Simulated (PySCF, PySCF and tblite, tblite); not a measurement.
# C₆H₁₁F: a path driven as ring inversion, and NMR exchange, part 2 of 2

PySCF and tblite. Atoms count from 0. The steps go on from the part before.

## (7) Shieldings, saddle of leg 1: PBE/pcSseg-1 in benzene

What the job is given:

```
{"job": {"kind": "nmr", "xc": "PBE", "basis": "pcSseg-1", "solvent": "benzene", "pop": false}, "charge": 0, "multiplicity": 1}
C      1.882975     0.005579     0.922079
C      0.843044    -0.190496    -0.173893
C      0.110039     1.119797    -0.542562
C     -1.384881     0.867449    -0.311706
C     -1.535096    -0.646759    -0.390266
F     -1.602911    -1.045570    -1.714128
C     -0.258815    -1.177766     0.247662
H      1.421275     0.415841     1.818085
H      2.661126     0.689327     0.590564
H      2.348526    -0.943731     1.178227
H      1.345629    -0.581071    -1.062411
H      0.464488     1.953665     0.061904
H      0.287878     1.365736    -1.588744
H     -1.688958     1.194714     0.682591
H     -2.011057     1.366036    -1.049574
H     -2.452064    -1.024447     0.075206
H     -0.382306    -1.172028     1.331146
H     -0.048895    -2.196274    -0.074180
```

Log:

```text
coarse grid: 14424 points
cycle   1  E = -334.4629838054  dE =  5.256e-01  |g| = 7.045e-01  |ddm| = 3.660e+00
cycle   2  E = -334.2972191309  dE =  1.658e-01  |g| = 1.129e+00  |ddm| = 1.625e+00
cycle   3  E = -334.5775928621  dE = -2.804e-01  |g| = 9.458e-02  |ddm| = 1.071e+00
cycle   4  E = -334.5790482767  dE = -1.455e-03  |g| = 4.343e-02  |ddm| = 1.022e-01
cycle   5  E = -334.5794129266  dE = -3.646e-04  |g| = 8.396e-03  |ddm| = 3.596e-02
cycle   6  E = -334.5794232449  dE = -1.032e-05  |g| = 4.234e-03  |ddm| = 1.031e-02
cycle   7  E = -334.5794268922  dE = -3.647e-06  |g| = 4.927e-04  |ddm| = 3.645e-03
final grid: 137944 points
cycle   8  E = -334.6484982303  dE = -5.328e-05  |g| = 1.674e-02  |ddm| = 4.670e-02
cycle   9  E = -334.6483693131  dE =  1.289e-04  |g| = 2.950e-02  |ddm| = 3.754e-02
cycle  10  E = -334.6485646621  dE = -1.953e-04  |g| = 2.724e-03  |ddm| = 2.456e-02
cycle  11  E = -334.6485658951  dE = -1.233e-06  |g| = 5.536e-04  |ddm| = 2.387e-03
cycle  12  E = -334.6485659484  dE = -5.330e-08  |g| = 9.518e-05  |ddm| = 5.233e-04
cycle  13  E = -334.6485659501  dE = -1.700e-09  |g| = 4.062e-05  |ddm| = 1.084e-04
cycle  14  E = -334.6485659505  dE = -3.789e-10  |g| = 6.253e-06  |ddm| = 3.687e-05
converged SCF energy = -334.6485659505

GIAO shielding tensors (ppm)
atom      isotropic    diamagn.    paramagn.     s11        s22        s33       span
  0 C      157.428     246.057     -88.629    145.359    146.576    180.349     34.990
  1 C      146.037     246.385    -100.348    116.143    158.083    163.885     47.742
  2 C      147.494     247.279     -99.785    112.342    152.198    177.942     65.600
  3 C      144.715     249.081    -104.366    119.717    144.222    170.206     50.489
  4 C       76.946     244.771    -167.825     47.520     69.391    113.928     66.408
  5 F      361.219     475.040    -113.820    299.790    383.154    400.714    100.924
  6 C      134.387     248.738    -114.352    110.316    134.094    158.749     48.433
  7 H       30.995      30.498       0.498     27.557     29.516     35.914      8.357
  8 H       30.253      29.070       1.183     25.823     27.784     37.152     11.328
  9 H       30.404      29.055       1.349     25.712     28.188     37.313     11.600
 10 H       29.027      31.923      -2.896     25.986     26.734     34.362      8.376
 11 H       30.317      31.259      -0.942     25.672     29.797     35.483      9.811
 12 H       29.200      30.765      -1.566     24.784     27.554     35.261     10.477
 13 H       29.815      30.750      -0.935     25.631     27.995     35.818     10.187
 14 H       29.543      29.335       0.209     25.393     27.334     35.903     10.511
 15 H       26.111      29.588      -3.477     22.464     26.312     29.556      7.092
 16 H       30.433      31.744      -1.311     26.336     29.799     35.164      8.829
 17 H       29.297      30.510      -1.213     25.739     27.537     34.615      8.877
```

Run time: 18 s. Hardware: 1 thread of Arm Neoverse V1, shared host; peak memory 0.74 GiB.

This run: HOMO -7.18 eV, LUMO 0.61 eV; dipole 1.78 D.

## (8) Shieldings, end: PBE/pcSseg-1 in benzene

What the job is given:

```
{"job": {"kind": "nmr", "xc": "PBE", "basis": "pcSseg-1", "solvent": "benzene", "pop": false}, "charge": 0, "multiplicity": 1}
C      1.482489     0.112563     1.179541
C      0.959490    -0.210590    -0.217337
C      0.238449     0.983069    -0.851790
C     -1.166029     0.936444    -0.250507
C     -1.467803    -0.554189    -0.062260
F     -2.328001    -0.991804    -1.056090
C     -0.127376    -1.293485    -0.177487
H      0.669666     0.397827     1.842208
H      2.197850     0.930935     1.137030
H      1.983228    -0.754117     1.605656
H      1.802149    -0.530797    -0.835619
H      0.742000     1.927189    -0.651354
H      0.181844     0.843741    -1.932061
H     -1.190460     1.444121     0.713055
H     -1.912893     1.394370    -0.897097
H     -1.994672    -0.760822     0.875377
H      0.023531    -1.994167     0.641805
H     -0.136014    -1.857476    -1.110781
```

Log:

```text
coarse grid: 14424 points
cycle   1  E = -334.4611227715  dE =  5.291e-01  |g| = 7.080e-01  |ddm| = 3.650e+00
cycle   2  E = -334.2952326726  dE =  1.659e-01  |g| = 1.132e+00  |ddm| = 1.602e+00
cycle   3  E = -334.5762997632  dE = -2.811e-01  |g| = 8.409e-02  |ddm| = 1.047e+00
cycle   4  E = -334.5774766889  dE = -1.177e-03  |g| = 3.782e-02  |ddm| = 9.144e-02
cycle   5  E = -334.5777538522  dE = -2.772e-04  |g| = 9.122e-03  |ddm| = 3.197e-02
cycle   6  E = -334.5777673696  dE = -1.352e-05  |g| = 3.858e-03  |ddm| = 1.013e-02
cycle   7  E = -334.5777702678  dE = -2.898e-06  |g| = 5.981e-04  |ddm| = 3.368e-03
final grid: 137944 points
cycle   8  E = -334.6472253616  dE = -5.559e-05  |g| = 1.612e-02  |ddm| = 4.650e-02
cycle   9  E = -334.6470981540  dE =  1.272e-04  |g| = 2.876e-02  |ddm| = 3.639e-02
cycle  10  E = -334.6472881003  dE = -1.899e-04  |g| = 2.755e-03  |ddm| = 2.396e-02
cycle  11  E = -334.6472893099  dE = -1.210e-06  |g| = 6.080e-04  |ddm| = 2.449e-03
cycle  12  E = -334.6472893716  dE = -6.175e-08  |g| = 8.142e-05  |ddm| = 5.297e-04
cycle  13  E = -334.6472893728  dE = -1.136e-09  |g| = 3.969e-05  |ddm| = 9.789e-05
cycle  14  E = -334.6472893731  dE = -3.529e-10  |g| = 7.588e-06  |ddm| = 3.758e-05
converged SCF energy = -334.6472893731

GIAO shielding tensors (ppm)
atom      isotropic    diamagn.    paramagn.     s11        s22        s33       span
  0 C      159.392     247.757     -88.365    132.260    161.032    184.884     52.624
  1 C      142.047     247.000    -104.953    116.576    152.477    157.089     40.513
  2 C      146.828     247.712    -100.884    122.308    148.853    169.324     47.016
  3 C      145.051     248.763    -103.712    114.922    145.977    174.254     59.332
  4 C       79.603     244.607    -165.004     38.359     72.847    127.601     89.242
  5 F      347.704     471.872    -124.169    286.948    355.098    401.065    114.118
  6 C      135.289     248.914    -113.624    108.948    137.379    159.541     50.593
  7 H       30.823      31.251      -0.428     26.517     30.646     35.306      8.788
  8 H       30.805      29.844       0.960     26.255     28.162     37.997     11.743
  9 H       30.696      29.797       0.899     26.320     28.389     37.380     11.059
 10 H       29.137      31.618      -2.480     25.223     27.029     35.161      9.938
 11 H       30.203      31.094      -0.890     26.212     28.016     36.383     10.171
 12 H       29.514      31.076      -1.562     25.228     27.553     35.761     10.532
 13 H       29.384      30.815      -1.431     25.546     27.872     34.735      9.189
 14 H       29.579      29.467       0.112     25.716     27.578     35.443      9.727
 15 H       25.929      29.735      -3.806     22.646     26.535     28.605      5.959
 16 H       29.541      30.948      -1.407     25.797     28.747     34.078      8.281
 17 H       29.507      30.644      -1.136     25.381     28.164     34.978      9.597
```

Wall time 18 s (1 thread of Arm Neoverse V1, shared host); peak memory 0.72 GiB.

Key values: HOMO -7.16 eV, LUMO 0.56 eV; dipole 1.94 D.

## (9) Barriers, rates and exchange

What the job is given:

```
{"job": {"smiles": "CC1CCC(F)C1", "charge": 0, "mult": 1, "motion": "ring", "what": "5-membered ring", "atoms": [1, 2, 3, 4, 6], "ring": [1, 2, 3, 4, 6], "study": "path", "level": {"kind": "nmr", "xc": "PBE", "basis": "pcSseg-1", "solvent": "benzene"}, "fields": [250, 300, 700], "first": 0, "seed": 845, "kind": "path"}, "charge": 0, "multiplicity": 1}
C      2.047166    -0.086874     0.708648
C      0.788685    -0.119079    -0.144134
C      0.019765     1.204561    -0.156099
C     -1.369318     0.827141    -0.676184
C     -1.578973    -0.640624    -0.272114
F     -1.849483    -1.398768    -1.399681
C     -0.267367    -1.104866     0.364745
H      1.804468     0.168239     1.738406
H      2.745334     0.654359     0.326716
H      2.538001    -1.057296     0.701268
H      1.054665    -0.384745    -1.171905
H     -0.051824     1.590288     0.862699
H      0.498972     1.960915    -0.775249
H     -2.150037     1.474344    -0.280498
H     -1.398845     0.884007    -1.764762
H     -2.444011    -0.790864     0.382377
H     -0.344591    -1.037605     1.450642
H     -0.051366    -2.136815     0.093468
```

Log:

```text
stationary points (kcal/mol above the start)
  n  kind          group   xTB      DFT    lowest mode
  0  minimum      C1       0.00     0.00      46.4
  1  saddle       C1       1.11     0.50     -52.3
  2  minimum      C1       0.46     1.10      27.7

GFN2-xTB energies: T/K, barrier G, reaction G (kcal/mol), k forward, k back (1/s)
 150.00     1.31     0.55   3.84e+10   2.45e+11
 200.00     1.43     0.55   1.16e+11   4.63e+11
 250.00     1.55     0.55   2.28e+11   6.95e+11
 298.15     1.69     0.56   3.59e+11   9.17e+11
 350.00     1.85     0.56   5.13e+11   1.15e+12
 400.00     2.01     0.56   6.67e+11   1.36e+12
 500.00     2.35     0.57   9.79e+11   1.75e+12

PBE/pcSseg-1 + D3(BJ), IEF-PCM benzene energies: T/K, barrier G, reaction G (kcal/mol), k forward, k back (1/s)
 150.00     0.70     1.19   3.02e+11   1.64e+13
 200.00     0.81     1.19   5.43e+11   1.08e+13
 250.00     0.94     1.19   7.87e+11   8.65e+12
 298.15     1.07     1.19   1.01e+12   7.59e+12
 350.00     1.23     1.20   1.24e+12   6.94e+12
 400.00     1.39     1.20   1.45e+12   6.56e+12
 500.00     1.73     1.21   1.82e+12   6.16e+12
```

Barriers by level (kcal/mol; entropies in cal/(mol K)). Zero-point and thermal terms come from xTB in every row. ΔG‡ leaves symmetry out; the rate counts one path; effective ΔG‡, where given, is the barrier that would give that rate by Eyring's equation alone:

```csv
level,ΔE‡,with zero-point,ΔH‡,ΔS‡,ΔG‡ (298 K),ΔE of reaction,k at 298 K (1/s),effective ΔG‡
GFN2-xTB,1.11,1.11,0.57,-3.8,1.69,0.46,3.6e+11,1.69
"PBE/pcSseg-1 + D3(BJ), IEF-PCM benzene",0.50,0.49,-0.04,-3.8,1.07,1.10,–,–
```

Where the barrier is not positive, the rates in the log have no meaning.

## (10) Nudged elastic band

What the job is given:

```
{"job": {"spring": 200, "steps": 30, "start": "idpp", "xc": "GFN2-xTB", "basis": "xTB", "kind": "neb"}, "charge": 0, "multiplicity": 1}
C      2.047166    -0.086874     0.708648
C      0.788685    -0.119079    -0.144134
C      0.019765     1.204561    -0.156099
C     -1.369318     0.827141    -0.676184
C     -1.578973    -0.640624    -0.272114
F     -1.849483    -1.398768    -1.399681
C     -0.267367    -1.104866     0.364745
H      1.804468     0.168239     1.738406
H      2.745334     0.654359     0.326716
H      2.538001    -1.057296     0.701268
H      1.054665    -0.384745    -1.171905
H     -0.051824     1.590288     0.862699
H      0.498972     1.960915    -0.775249
H     -2.150037     1.474344    -0.280498
H     -1.398845     0.884007    -1.764762
H     -2.444011    -0.790864     0.382377
H     -0.344591    -1.037605     1.450642
H     -0.051366    -2.136815     0.093468
```

Log:

```text
image   E - E0 / eV
  0       0.0000
  1       0.0495
  2       0.1297
  3       0.1695
  4       0.1423
  5       0.0701
  6       0.0201
```

This input is unsound on purpose: springs far too stiff.

The run did not converge, so its numbers are no properties of the molecule.

## (11) Results

This closing draws on all 2 parts.

```
                                              quantity                                                    value
                                    barrier (GFN2-xTB)                                         ΔE‡ 1.1 kcal/mol
xTB's saddle at PBE/pcSseg-1 + D3(BJ), IEF-PCM benzene  0.5 kcal/mol from the start, 0.5 with zero-point energy
               stages that failed or stayed incomplete                                                        1
```

In words: On the xTB geometries PBE/pcSseg-1 + D3(BJ), IEF-PCM benzene finds no proper saddle: the saddle lies below the end, so these points are not stationary on its surface. No rate or coalescence follows from it.
